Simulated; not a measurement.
**TlBi2: response properties**

Computed with an electronic-structure code (DFT PBE, scalar-relativistic, plane waves, PAW, unless a step's input says otherwise).

### Step 1. The starting structure

Symmetry: P6/mmm, No. 191, hexagonal system. The conventional cell has a = 5.709 Å, b = 5.709 Å, c = 3.394 Å, α = 90.00°, β = 90.00°, γ = 120.00°. Around Tl (site symmetry 6/mmm) lie 2 Tl at 3.39 Å and 12 Bi at 3.71 Å. Bi (site symmetry -6m2) has 5 Bi at 3.30 to 3.39 Å and 6 Tl at 3.71 Å as nearest neighbours.

Coordinates:

```xyz
3
Lattice="5.7087 0.0000 0.0000 -2.8543 4.9438 0.0000 0.0000 0.0000 3.3938" Properties=species:S:1:pos:R:3 pbc="T T T"
Tl    0.0000    0.0000    0.0000
Bi    2.8543    1.6479    1.6969
Bi    0.0000    3.2959    1.6969
```

Source of the structure: the Materials Project (structure only). Such an entry need not be the stable form.

(A quick probe on a coarse mesh, which set the mesh and smearing, is not shown.)

### Step 3. The relaxation

input.yaml

```yaml
crystal:
  lattice:
    - [5.7086645028, 0.0, 0.0]
    - [-2.8543322514, 4.9438484811, 0.0]
    - [0.0, 0.0, 3.39375558]
  atoms:
    - { symbol: Tl, position: [0.0, 0.0, 0.0] }
    - { symbol: Bi, position: [0.66666667, 0.33333333, 0.5] }
    - { symbol: Bi, position: [0.33333333, 0.66666667, 0.5] }
basis:
  ecutwfc: 420
kpoints:
  mp_grid: { grid: [6, 6, 6] }
hamiltonian:
  xc: pbe
scf:
  occupations: { method: gaussian, width: 0.1 }
output:
  forces: true
  stress: true
  eigenvalues: true
relax:
  adjacent_minimum: "off"
  f_tol: 0.005
  max_steps: 80
  cell: { stress_tol: 0.05 }
```

On the command line:

```sh
> dft run input.yaml --threads 1 --pin off --max-ram 2560MiB --backend cpu --events-out ev --progress --plain --runs-dir out
```

What time and memory should one allow on 1 thread of Intel Xeon Platinum 8259CL at 2.50GHz (Skylake/Cascade Lake), shared host?

About 40 s, with a peak of 0.46 GiB.
